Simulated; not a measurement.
# Re3B: a trial structure relaxed, part 2 of 2

Where does Re3B go from the start given, TiAl3 (D0_22) type (I4/mmm, No. 139)?

DFT PBE, scalar-relativistic, plane waves, PAW.

## Step 4: The relaxation

Contents of input.yaml:

```yaml
crystal:
  lattice:
    - [-1.7875958721, 1.7875958721, 4.1484582804]
    - [1.7875958721, -1.7875958721, 4.1484582804]
    - [1.7875958721, 1.7875958721, -4.1484582804]
  atoms:
    - { symbol: Re, position: [0.5, 0.5, 0.0] }
    - { symbol: Re, position: [0.25, 0.75, 0.5] }
    - { symbol: Re, position: [0.75, 0.25, 0.5] }
    - { symbol: B, position: [0.0, 0.0, 0.0] }
basis:
  ecutwfc: 420
kpoints:
  mp_grid: { grid: [18, 18, 18] }
hamiltonian:
  xc: pbe
scf:
  occupations: { method: gaussian, width: 0.1 }
output:
  forces: true
  stress: true
  eigenvalues: true
  write_density: true
  write_potential: true
  elf: true
  volumetric_format: npy
relax:
  adjacent_minimum: "off"
  f_tol: 0.01
  max_steps: 80
  cell: { stress_tol: 0.05 }
```

Started as:

```sh
> dft run input.yaml --threads 1 --pin off --max-ram 2560MiB --backend cpu --events-out ev --progress --plain --runs-dir out
```

Standard output:

```text
Warning: RAYON_NUM_THREADS=1 ignored (pool sized by the plan → 1); use --threads N
Engine: dft, x86_64-unknown-linux-gnu
Pseudopotentials: kind: paw
Pseudopotential: Re, paw, valence charge 15, recommended cutoff 420 eV (normal), Re.paw
Pseudopotential: B, paw, valence charge 3, recommended cutoff 420 eV (normal), B.paw
Functional definition: PBE
  parameter kappa = 0.804
  parameter beta = 0.06672455060314922
  exchange = pbe_x(kappa = kappa, mu = beta*pi^2/3)
  correlation = pbe_c(beta = beta)
Crystal: 4 atoms, lattice volume = 53.026 Å³
Basis set: ecut = 420 eV, 1029 PW (Γ), exchange–correlation on 72×72×72 points (8 copies of the dense FFT grid, shifted against one another)
Bands: 29, of which v1, the nominal top of the filled ones, is band 24 counted from 1 (23 counted from 0)
Symmetry: 16 space group operations
Space group: I4/mmm (ITA 139), of the structure as read, at distance tolerance 3.8e-5 Å
k-points: 480 of 5832
Non-local potential: Re, projectors of the file, l = 0: 3, l = 1: 2, l = 2: 2, l = 3: 1
Non-local potential: B, projectors of the file, l = 0: 2, l = 1: 2, l = 2: 1
PAW form: soft (Blöchl's): semilocal exchange-correlation on the pseudo side does not see the compensation charge
PAW one-centre angular grid: Re, 590 points (default); XC on 64 Gauss nodes
PAW one-centre angular grid: B, 110 points (default); XC on 64 Gauss nodes
Initial density: superposition of atomic densities (neutral atoms: chi_scale 0, normalization atom), corrected by the library's trained network
Initial wavefunctions: pseudopotential atomic-orbital guess
Functional: x = pbe(κ = 0.804, μ = 0.2195149727645171), c = pbe(β = 0.06672455060314922)
SCF iter   1: F=—  HF=-32757.703794 eV  |F-HF|=—  |Δ(HF+E_count)|=         —  Δρ=9.90e-3  dr2=5.08e-2  ethr=1.77e-3  ⟨swp⟩=5.0  Hψ=51414  notcnv=0
preconditioner: auto → Kerker (q_TF=auto, 2.683 Å⁻¹)  [metal: Δε(μ)=0.007 eV  Ē_g=5.859 eV  σ=0.100 eV  W_gap=0.04  n_scr=14 (ndim 8)  ℏωp=25.0 eV  f_vac=0.000  D(μ)=2.03/eV (n_scr^D=14)]
SCF iter   2: F=—  HF=-32757.702212 eV  |F-HF|=—  |Δ(HF+E_count)|=   1.58e-3  Δρ=5.11e-3  dr2=1.27e-2  ethr=1.06e-4  ⟨swp⟩=1.0  Hψ=17782  notcnv=0
SCF iter   3: F=—  HF=-32757.702036 eV  |F-HF|=—  |Δ(HF+E_count)|=   1.76e-4  Δρ=6.22e-4  dr2=1.42e-4  ethr=2.65e-5  ⟨swp⟩=1.4  Hψ=14140  notcnv=0
SCF iter   4: F=—  HF=-32757.702032 eV  |F-HF|=—  |Δ(HF+E_count)|=   4.26e-6  Δρ=9.79e-5  dr2=5.30e-6  ethr=2.95e-7  ⟨swp⟩=2.2  Hψ=19530  notcnv=0
SCF iter   5: F=—  HF=-32757.702033 eV  |F-HF|=—  |Δ(HF+E_count)|=   8.36e-7  Δρ=2.30e-5  dr2=2.38e-7  ethr=1.10e-8  ⟨swp⟩=2.0  Hψ=19213  notcnv=0
SCF iter   6: F=-32757.702033 eV  HF=-32757.702033 eV  |F-HF|=5.54e-9  |Δ(HF+E_count)|=   2.72e-8  Δρ=5.41e-6  dr2=1.45e-8  ethr=2.08e-10  ⟨swp⟩=8.5  Hψ=80524  notcnv=0
SCF 1 converged in 6 iterations: F = -32757.702033 eV  dr2 = 1.45e-8
relax step   1: F+E_penalty+E_count = -32757.70203261 eV  Δ(F+E_penalty+E_count) = +0.000e0 eV  max|allowed force component| = 2.602e-18 eV/Å  Δτ_max = 0.0000 Å  P = +0.077 GPa  Ω = 53.026 Å³  (6 SCF iters, dr2 threshold 1.00e-7 eV, accepted)
Crystal: 4 atoms, lattice volume = 52.942 Å³
Basis set: ecut = 420 eV, 1013 PW (Γ), exchange–correlation on 72×72×72 points (8 copies of the dense FFT grid, shifted against one another)
Initial density: handed on by an earlier stage of this run
Initial wavefunctions: those handed on with the density
iter 1 solved again at ethr=1.04e-6 eV; its pass at ethr=3.10e-3 eV (dr2=4.99e-4 eV) is discarded
SCF iter   1: F=—  HF=-32757.703729 eV  |F-HF|=—  |Δ(HF+E_count)|=         —  Δρ=1.30e-3  dr2=5.66e-4  ethr=1.04e-6  ⟨swp⟩=2.4  Hψ=79382  notcnv=0
preconditioner: auto → Kerker (q_TF=auto, 2.684 Å⁻¹)  [metal: Δε(μ)=0.012 eV  Ē_g=5.859 eV  σ=0.100 eV  W_gap=0.07  n_scr=14 (ndim 8)  ℏωp=25.0 eV  f_vac=0.000  D(μ)=2.11/eV (n_scr^D=14)]
SCF iter   2: F=—  HF=-32757.703659 eV  |F-HF|=—  |Δ(HF+E_count)|=   6.99e-5  Δρ=7.78e-4  dr2=2.02e-4  ethr=1.04e-6  ⟨swp⟩=1.0  Hψ=13920  notcnv=0
SCF iter   3: F=—  HF=-32757.703620 eV  |F-HF|=—  |Δ(HF+E_count)|=   3.86e-5  Δρ=7.05e-5  dr2=1.43e-6  ethr=4.21e-7  ⟨swp⟩=2.5  Hψ=18612  notcnv=0
iter 4 did not close the SCF: its close was put off for the readings that it lacked (scf_convergence_deferred on its scf_iter line)
SCF iter   4: F=-32757.703620 eV  HF=-32757.703620 eV  |F-HF|=9.20e-10  |Δ(HF+E_count)|=   5.37e-8  Δρ=1.01e-5  dr2=2.73e-8  ethr=2.98e-9  ⟨swp⟩=2.1  Hψ=22462  notcnv=0
iter 5 did not close the SCF: its close was put off for the readings that it lacked (scf_convergence_deferred on its scf_iter line)
SCF iter   5: F=-32757.703620 eV  HF=-32757.703620 eV  |F-HF|=2.55e-10  |Δ(HF+E_count)|=   1.43e-9  Δρ=1.78e-6  dr2=1.22e-9  ethr=5.68e-11  ⟨swp⟩=1.6  Hψ=19231  notcnv=0
SCF iter   6: F=-32757.703620 eV  HF=-32757.703620 eV  |F-HF|=2.18e-11  |Δ(HF+E_count)|=  8.00e-11  Δρ=3.23e-7  dr2=5.16e-11  ethr=2.54e-12  ⟨swp⟩=4.2  Hψ=69317  notcnv=0
SCF 2 converged in 6 iterations: F = -32757.703620 eV  dr2 = 5.16e-11
relax step   2: F+E_penalty+E_count = -32757.70361999 eV  Δ(F+E_penalty+E_count) = -1.587e-3 eV  max|allowed force component| = 1.388e-17 eV/Å  Δτ_max = 0.0000 Å  P = +0.472 GPa  Ω = 52.942 Å³  energy of the carried Pulay correction = +8.035e-5 eV  (6 SCF iters, dr2 threshold 4.00e-7 eV, accepted)
Crystal: 4 atoms, lattice volume = 53.071 Å³
iter 1 solved again at ethr=2.35e-8 eV; its pass at ethr=3.10e-3 eV (dr2=1.13e-5 eV) is discarded
SCF iter   1: F=—  HF=-32757.703644 eV  |F-HF|=—  |Δ(HF+E_count)|=         —  Δρ=2.40e-4  dr2=1.38e-5  ethr=2.35e-8  ⟨swp⟩=3.0  Hψ=73337  notcnv=0
preconditioner: auto → Kerker (q_TF=auto, 2.683 Å⁻¹)  [metal: Δε(μ)=0.017 eV  Ē_g=5.845 eV  σ=0.100 eV  W_gap=0.09  n_scr=14 (ndim 8)  ℏωp=25.0 eV  f_vac=0.000  D(μ)=2.10/eV (n_scr^D=14)]
SCF iter   2: F=—  HF=-32757.703644 eV  |F-HF|=—  |Δ(HF+E_count)|=   2.49e-7  Δρ=1.43e-4  dr2=5.32e-6  ethr=2.35e-8  ⟨swp⟩=1.0  Hψ=13920  notcnv=0
iter 3 did not close the SCF: its close was put off for the readings that it lacked (scf_convergence_deferred on its scf_iter line)
SCF iter   3: F=-32757.703643 eV  HF=-32757.703643 eV  |F-HF|=2.07e-8  |Δ(HF+E_count)|=   6.77e-7  Δρ=1.44e-5  dr2=8.21e-8  ethr=1.11e-8  ⟨swp⟩=2.1  Hψ=19059  notcnv=0
iter 4 did not close the SCF: its close was put off for the readings that it lacked (scf_convergence_deferred on its scf_iter line)
SCF iter   4: F=-32757.703643 eV  HF=-32757.703643 eV  |F-HF|=8.08e-10  |Δ(HF+E_count)|=   9.96e-9  Δρ=3.17e-6  dr2=3.36e-9  ethr=1.71e-10  ⟨swp⟩=2.2  Hψ=23892  notcnv=0
iter 5 did not close the SCF: its close was put off for the readings that it lacked (scf_convergence_deferred on its scf_iter line)
SCF iter   5: F=-32757.703643 eV  HF=-32757.703643 eV  |F-HF|=4.73e-11  |Δ(HF+E_count)|=  4.95e-10  Δρ=5.31e-7  dr2=1.58e-10  ethr=7.01e-12  ⟨swp⟩=2.4  Hψ=24341  notcnv=0
SCF iter   6: F=-32757.703643 eV  HF=-32757.703643 eV  |F-HF|=0.00e0  |Δ(HF+E_count)|=  3.64e-12  Δρ=1.15e-7  dr2=5.72e-12  ethr=1.00e-12  ⟨swp⟩=4.6  Hψ=59433  notcnv=0
SCF 3 converged in 6 iterations: F = -32757.703643 eV  dr2 = 5.72e-12
relax step   3: F+E_penalty+E_count = -32757.70364310 eV  Δ(F+E_penalty+E_count) = -2.310e-5 eV  max|allowed force component| = 8.674e-19 eV/Å  Δτ_max = 0.0000 Å  P = -0.303 GPa  Ω = 53.071 Å³  energy of the carried Pulay correction = -5.936e-5 eV  (6 SCF iters, dr2 threshold 4.00e-7 eV, accepted)
Crystal: 4 atoms, lattice volume = 53.021 Å³
iter 1 solved again at ethr=5.78e-9 eV; its pass at ethr=3.10e-3 eV (dr2=2.78e-6 eV) is discarded
SCF iter   1: F=—  HF=-32757.703745 eV  |F-HF|=—  |Δ(HF+E_count)|=         —  Δρ=6.82e-5  dr2=2.87e-6  ethr=5.78e-9  ⟨swp⟩=3.2  Hψ=70675  notcnv=0
preconditioner: auto → Kerker (q_TF=auto, 2.683 Å⁻¹)  [metal: Δε(μ)=0.017 eV  Ē_g=5.851 eV  σ=0.100 eV  W_gap=0.10  n_scr=14 (ndim 8)  ℏωp=25.0 eV  f_vac=0.000  D(μ)=2.10/eV (n_scr^D=14)]
SCF iter   2: F=—  HF=-32757.703746 eV  |F-HF|=—  |Δ(HF+E_count)|=   7.70e-7  Δρ=3.73e-5  dr2=7.35e-7  ethr=5.78e-9  ⟨swp⟩=1.7  Hψ=14931  notcnv=0
iter 3 did not close the SCF: its close was put off for the readings that it lacked (scf_convergence_deferred on its scf_iter line)
SCF iter   3: F=-32757.703746 eV  HF=-32757.703746 eV  |F-HF|=5.70e-9  |Δ(HF+E_count)|=   1.41e-7  Δρ=5.95e-6  dr2=1.46e-8  ethr=1.53e-9  ⟨swp⟩=2.0  Hψ=19216  notcnv=0
iter 4 did not close the SCF: its close was put off for the readings that it lacked (scf_convergence_deferred on its scf_iter line)
SCF iter   4: F=-32757.703746 eV  HF=-32757.703746 eV  |F-HF|=1.24e-10  |Δ(HF+E_count)|=   3.34e-9  Δρ=9.29e-7  dr2=3.78e-10  ethr=3.03e-11  ⟨swp⟩=2.2  Hψ=19305  notcnv=0
iter 5 did not close the SCF: its close was put off for the readings that it lacked (scf_convergence_deferred on its scf_iter line)
SCF iter   5: F=-32757.703746 eV  HF=-32757.703746 eV  |F-HF|=7.28e-12  |Δ(HF+E_count)|=  4.00e-11  Δρ=1.53e-7  dr2=1.46e-11  ethr=1.00e-12  ⟨swp⟩=2.3  Hψ=20010  notcnv=0
SCF iter   6: F=-32757.703746 eV  HF=-32757.703746 eV  |F-HF|=3.64e-12  |Δ(HF+E_count)|=  1.09e-11  Δρ=4.18e-8  dr2=1.01e-12  ethr=1.00e-12  ⟨swp⟩=4.0  Hψ=58419  notcnv=0
SCF 4 converged in 6 iterations: F = -32757.703746 eV  dr2 = 1.01e-12
relax step   4: F+E_penalty+E_count = -32757.70374608 eV  Δ(F+E_penalty+E_count) = -1.030e-4 eV  max|allowed force component| = 1.301e-18 eV/Å  Δτ_max = 0.0000 Å  P = +0.002 GPa  Ω = 53.021 Å³  energy of the carried Pulay correction = -4.785e-6 eV  (6 SCF iters, dr2 threshold 2.66e-7 eV, accepted)
Initial wavefunctions: pseudopotential atomic-orbital guess (no wavefunctions were taken with the density)
iter 1 solved again at ethr=3.90e-8 eV; its pass at ethr=3.10e-3 eV (dr2=1.87e-5 eV) is discarded
SCF iter   1: F=—  HF=-32757.703753 eV  |F-HF|=—  |Δ(HF+E_count)|=         —  Δρ=2.38e-5  dr2=3.35e-8  ethr=3.90e-8  ⟨swp⟩=3.9  Hψ=89880  notcnv=0
SCF iter   2: F=—  HF=-32757.703755 eV  |F-HF|=—  |Δ(HF+E_count)|=   1.33e-6  Δρ=1.24e-5  dr2=8.78e-9  ethr=6.97e-11  ⟨swp⟩=2.1  Hψ=22706  notcnv=0
SCF iter   3: F=—  HF=-32757.703755 eV  |F-HF|=—  |Δ(HF+E_count)|=   2.39e-8  Δρ=7.00e-7  dr2=8.88e-11  ethr=1.83e-11  ⟨swp⟩=2.1  Hψ=20125  notcnv=0
iter 4 did not close the SCF: its close was put off for the readings that it lacked (scf_convergence_deferred on its scf_iter line)
SCF iter   4: F=-32757.703755 eV  HF=-32757.703755 eV  |F-HF|=3.64e-12  |Δ(HF+E_count)|=  3.27e-11  Δρ=1.01e-7  dr2=1.60e-12  ethr=1.00e-12  ⟨swp⟩=1.0  Hψ=13920  notcnv=0
iter 5 did not close the SCF: its close was put off for the readings that it lacked (scf_convergence_deferred on its scf_iter line)
SCF iter   5: F=-32757.703755 eV  HF=-32757.703755 eV  |F-HF|=1.09e-11  |Δ(HF+E_count)|=  7.28e-12  Δρ=1.14e-8  dr2=2.59e-14  ethr=1.00e-12  ⟨swp⟩=1.0  Hψ=13920  notcnv=0
iter 6 did not close the SCF: its close was put off for the readings that it lacked (scf_convergence_deferred on its scf_iter line)
SCF iter   6: F=-32757.703755 eV  HF=-32757.703755 eV  |F-HF|=3.64e-12  |Δ(HF+E_count)|=  3.64e-12  Δρ=1.91e-9  dr2=1.47e-15  ethr=1.00e-12  ⟨swp⟩=1.0  Hψ=13920  notcnv=0
iter 7 did not close the SCF: its close was put off for the readings that it lacked (scf_convergence_deferred on its scf_iter line)
SCF iter   7: F=-32757.703755 eV  HF=-32757.703755 eV  |F-HF|=1.09e-11  |Δ(HF+E_count)|=  1.09e-11  Δρ=4.09e-10  dr2=5.74e-17  ethr=1.00e-12  ⟨swp⟩=1.0  Hψ=13920  notcnv=0
SCF iter   8: F=-32757.703755 eV  HF=-32757.703755 eV  |F-HF|=1.09e-11  |Δ(HF+E_count)|=  1.09e-11  Δρ=8.37e-11  dr2=6.55e-18  ethr=1.00e-12  ⟨swp⟩=1.8  Hψ=31542  notcnv=0
SCF 5 converged in 8 iterations: F = -32757.703755 eV  dr2 = 6.55e-18
relax step   5: F+E_penalty+E_count = -32757.70375481 eV  Δ(F+E_penalty+E_count) = -8.725e-6 eV  max|allowed force component| = 1.301e-18 eV/Å  Δτ_max = 0.0000 Å  P = +0.002 GPa  Ω = 53.021 Å³  stress off target by 6.54e-3 GPa  SCF on the basis re-selected at this cell (its energy is not comparable with the rows above)  (8 SCF iters)
basis re-selected at this cell: Δ(F+E_penalty+E_count) = -8.725e-6 eV, ΔP = +0.000 GPa vs the last step (what re-selecting the basis moved, of the pressure what is left beyond the Pulay correction that the steps carried, after the strain that the cell walked since its last selection, with what the two solves' SCF thresholds leave and, on support functions, any second-order correction that the steps lacked; it is no measure of the basis error at this ecutwfc). This SCF's stress stands 6.54e-3 GPa from its target on what of the cell is left free (relax.cell.stress_tol is 5.00e-2 GPa) and its largest allowed force component is 1.30e-18 eV/Å (relax.f_tol is 1.00e-2 eV/Å): within both
SCF converged after 8 iterations
Free energy (F): -32757.703755 eV
Harris-Foulkes:  -32757.703755 eV  (|F-HF|=1.09e-11)
Internal energy: -32757.693274 eV  (E = F + TS)
E sigma→0 (E₀):  -32757.698514 eV
Entropy (-TS):   -0.010481 eV (-2.620 meV/atom)
Fermi energy:    21.936572 eV
--- Per-component energies (eV) ---
  E_band       = -287.278853
  E_kinetic    = 1669.621820
  E_local      = -2795.842873  (includes V_loc(G=0)·N_el)
  E_nonlocal   = 159.528013
  E_hartree    = 1030.581703
  E_xc         = -1242.223154
  E_vxc        = -948.204035  (∫ρ·V_xc dr)
  E_paw        = -26056.298014  (= ΣΔE_a)
  E_vpaw       = -433.544963  (= ΣTr[D̂ρ^β])
  E_aug_tail   = -0.000221  (compensation charges beyond the density's cutoff)
  E_ewald      = -5523.060548
  E_smearing   = -0.010481  (= −TS)
  E_closure    = -0.000000  (closes the sum)
  Σ components = -32757.703755   (vs F -32757.703755, Δ=0.00e0)
--- Forces (eV/Å), atoms counted from 1 ---
  atom   1  Re     0.00000000     0.00000000     0.00000000
  atom   2  Re     0.00000000     0.00000000     0.00000000
  atom   3  Re     0.00000000     0.00000000     0.00000000
  atom   4  B     -0.00000000     0.00000000     0.00000000
  max |Σ_I F_I| component: 1.73e-18 eV/Å
--- Stress (GPa, compression-positive) ---
        0.006540       0.000000      -0.000000
        0.000000       0.006540      -0.000000
        0.000000      -0.000000      -0.005704
  P = ⅓ Tr σ = 0.0025 GPa (0.025 kbar)
--- Band table (eV; the first three rows and the last of 480) ---
  k-point 0: bands = ["-58.4573", "-58.2258", "-58.1778", "-20.9188", "-20.9188", "-20.8221", "-20.1042", "-20.1042", "-20.1011", "-19.7853", "-19.6736", "-19.6736", "10.4221", "14.6731", "14.9752", "16.0908", "17.4763", "17.4763", "18.8547", "19.5803", "19.5803", "20.3496", "20.8587", "21.6852", "22.1070", "23.9298", "23.9298", "24.6684", "24.6684"]
  k-point 1: bands = ["-58.4537", "-58.2291", "-58.1780", "-20.9395", "-20.8814", "-20.7991", "-20.1674", "-20.1088", "-20.0427", "-19.7886", "-19.7153", "-19.6705", "10.5185", "14.7635", "15.0699", "16.1658", "17.2932", "17.5311", "18.8938", "19.4614", "19.5283", "20.1948", "20.9748", "21.6123", "22.1435", "23.9245", "24.1264", "24.4782", "24.6560"]
  k-point 2: bands = ["-58.4435", "-58.2385", "-58.1786", "-20.9810", "-20.7729", "-20.7501", "-20.2353", "-20.1273", "-19.9881", "-19.8289", "-19.7989", "-19.6619", "10.7995", "14.9905", "15.3496", "16.3504", "16.9129", "17.6824", "19.0234", "19.1406", "19.3786", "19.8118", "21.1384", "21.5479", "22.2208", "23.7874", "24.2877", "24.4852", "24.6579"]
  k-point 479: bands = ["-58.4436", "-58.2259", "-58.1919", "-20.9726", "-20.9726", "-20.4233", "-20.2155", "-20.0939", "-19.9999", "-19.9999", "-19.7188", "-19.7188", "12.3602", "13.3017", "14.5489", "16.3222", "16.5857", "16.5857", "16.9812", "18.6615", "21.0766", "21.1437", "21.1437", "21.8374", "23.4398", "23.4398", "24.6966", "24.6966", "25.5576"]
--- Relaxed structure (4 steps of the walk, 4 accepted, 1 SCFs on fresh bases) ---
  F+E_penalty+E_count = -32757.70375481 eV   max|allowed force component| = 1.301e-18 eV/Å   (the final SCF, on the basis selected at the relaxed cell)
  cell:  # Å, volume = 53.0212 Å³
    - [-1.7925286817291455, 1.7925286817291455, 4.12532005144406]
    - [1.7925286817291455, -1.7925286817291455, 4.12532005144406]
    - [1.7925286817291455, 1.7925286817291455, -4.12532005144406]
  atoms:
    - { symbol: Re, position: [0.5, 0.5, 1.2721808164208732e-34] }
    - { symbol: Re, position: [0.24999999999999997, 0.75, 0.49999999999999994] }
    - { symbol: Re, position: [0.75, 0.24999999999999997, 0.49999999999999994] }
    - { symbol: B, position: [-3.9875236959150316e-35, 8.175149004412597e-35, 1.1931203150667414e-34] }
```

Run time: 100 s. Hardware: 1 thread of Intel Xeon 6975P-C (Granite Rapids), shared host; peak memory 0.86 GiB.

Relaxation path:

| step | E - E(step 1) (eV/cell) | largest force component (eV/Å) | pressure (GPa) | volume (Å³) |
| --- | --- | --- | --- | --- |
| 1 | 0.0000 | 0.0000 | 0.08 | 53.03 |
| 2 | -0.0016 | 0.0000 | 0.47 | 52.94 |
| 3 | -0.0016 | 0.0000 | -0.30 | 53.07 |
| 4 | -0.0017 | 0.0000 | 0.00 | 53.02 |
| 5 | -0.0017 | 0.0000 | 0.00 | 53.02 |

Step 1 is the start. Step 5 repeats the geometry before it on a plane-wave basis chosen anew for that cell, so its energy need not be comparable with the rows above.

Lengths and angles in the start's conventional setting:

|  | before | after | change |
| --- | --- | --- | --- |
| a (Å) | 3.575 | 3.585 | +0.3 % |
| b (Å) | 3.575 | 3.585 | +0.3 % |
| c (Å) | 8.297 | 8.251 | -0.6 % |
| volume (Å³/atom) | 13.26 | 13.26 | 0.0 % |
| shortest distance (Å) | 2.528 | 2.535 | +0.3 % |
| space group (0.01 Å) | I4/mmm | I4/mmm | same |

The run keeps the 16 symmetry operations of the start, so it could not have lowered the symmetry.

Axes a, b and c in the maps are those of this run's conventional cell (a, b, c = 3.585, 3.585, 8.251 Å).

Density in a lattice plane of the grid's cell (edges 3.59 and 8.25 Å, at 0.000 of the third edge), which holds Re and B.

Values in e/Å³, 12 rows by 6 columns:
```
0.44 0.36 0.26 0.27 0.26 0.36
0.22 0.27 0.97 2.98 0.97 0.27
0.25 0.40 3.89 6.59 3.89 0.40
0.33 0.40 1.07 2.98 1.07 0.40
2.94 1.16 0.36 0.27 0.36 1.16
6.41 4.13 0.35 0.18 0.35 4.13
2.94 1.16 0.36 0.27 0.36 1.16
0.33 0.40 1.07 2.98 1.07 0.40
0.25 0.40 3.89 6.59 3.89 0.40
0.22 0.27 0.97 2.98 0.97 0.27
0.44 0.36 0.26 0.27 0.26 0.36
0.21 0.57 0.25 0.18 0.25 0.57
```
Columns run along the first of these edges and rows up along the second, over one cell in 6 and 12 even steps from the bottom left corner. Atoms in the plane (fractional): Re at (0.00, 0.50), Re at (0.50, 0.25), Re at (0.50, 0.75), B at (0.00, 0.00).

ELF in the same plane.

Ten even steps from ' ' (0.01) to '@' (0.72):
```
::++%%**------**%%++
####**----------**##
====--::==**==::--==
==--::++@@@@@@++::--
====--##@@==%%##--==
====--++@@@@@@++--==
--==++==++**++==++==
++====++==--==++====
@@@@**----------**@@
--%%%%--::::::--%%%%
@@@@**----------**@@
++====++==--==++====
--==++==++**++==++==
====--++@@@@@@++--==
====--##%%==@@##--==
==--::++@@@@@@++::--
====--::==**==::--==
####**----------**##
::++%%**------**%%++
  ::%%##--::--##%%::
```
Columns run along the first of these edges and rows up along the second, over one cell in 10 and 20 even steps from the bottom left corner. Atoms in the plane (fractional): Re at (0.00, 0.50), Re at (0.50, 0.25), Re at (0.50, 0.75), B at (0.00, 0.00).

Both are smooth fields of the valence electrons: close to the nuclei they are not physical.

Outside the cores ELF peaks at 0.73 on the B–Re line, 0.8 Å from B.

## Step 5: Results

What follows sums up all 2 parts. Changes of volume or cell count from the first structure of part 1.

Formation energies count from the elements, computed with the same settings in runs not shown here.

| quantity | value |
| --- | --- |
| cell (conventional) | a = 3.585 Å, b = 3.585 Å, c = 8.251 Å, α = 90.00°, β = 90.00°, γ = 90.00° |
| space group | I4/mmm (No. 139) |
| volume | 13.26 Å³/atom |
| gap on the mesh | none (metal) |
| formation energy from the elements | +0.611 eV/atom |

**Reading.** The space group stayed I4/mmm, and from the first guess the volume went from 12.25 to 13.26 Å³/atom. The formation energy of +0.61 eV/atom is positive, so the elements lie lower than this structure; another structure of the compound can lie lower. Spin-orbit coupling is left out for Re.
